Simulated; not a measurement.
# C2H6BN: single point in a Gaussian basis in Python

Program: an electronic-structure code through its Python package. Level of theory: B97/6-31G*. These are calculated values, not measurements.

**1. The structure**

Bond lengths: N1–C2 1.459 Å, C2–B3 1.592 Å, C2–C4 1.441 Å, B3–C4 1.536 Å, N1–H5 1.087 Å, N1–H6 1.072 Å, C2–H7 1.092 Å, B3–H8 1.231 Å, C4–H9 1.141 Å, C4–H10 1.126 Å. Angles (14 of 18 angles, heavy atoms first): N1–C2–B3 110.8°, N1–C2–C4 111.0°, B3–C2–C4 60.6°, C2–B3–C4 54.8°, C2–C4–B3 64.6°, N1–C2–H7 120.5°, B3–C2–H7 116.8°, C4–C2–H7 122.3°, C2–N1–H5 103.4°, C2–N1–H6 106.8°, C2–B3–H8 151.2°, C4–B3–H8 153.3°, C2–C4–H9 114.2°, C2–C4–H10 119.6°.

The script holds or builds the structure itself.

**2. Script**

Input file c2h6bn_energy.py:

```python
from dataclasses import dataclass
import sys

import dft as az
from ase import Atoms


@dataclass(frozen=True)
class Options:
    basis_set: str = "6-31G*"


opts = Options()


def main() -> None:
    atoms = Atoms(["N", "C", "B", "C", "H", "H", "H", "H", "H", "H"], positions=[
        (0.388, 1.1851, 0.6797),
        (-0.2282, 0.3065, -0.309),
        (0.7434, -0.8996, -0.6789),
        (-0.4797, -0.9996, 0.2456),
        (-0.4587, 1.7128, 1.1109),
        (0.8691, 1.9744, 0.136),
        (-0.8294, 0.7209, -1.1216),
        (1.7734, -1.3369, -1.1915),
        (-1.3729, -1.5389, -0.215),
        (-0.3218, -1.1759, 1.3466),
    ])
    molecule = az.Crystal.molecule_from_ase(atoms)

    setup = molecule.calculation()
    setup = setup.basis(gaussian=opts.basis_set)
    setup = setup.functional(az.LibraryFunctional("B97"))
    try:
        r = setup.run(threads=1, backend="cpu").report
    except az.DftError as error:
        sys.exit(f"{type(error).__name__}: {error}")

    print(f"E = {r['free_energy_ev']:.6f} eV = {r['free_energy_ev'] / 27.211386246:.7f} Ha")
    print("converged:", r["converged"], " doubts:", r["published_state_doubts"] or "none")


if __name__ == "__main__":
    main()
```

**3. Running it**

On the command line:

```
$ python c2h6bn_energy.py
```

What time and memory should one allow on 1 thread of Arm Neoverse V1, shared host?

About 5.6 s, with a peak of 0.23 GiB.
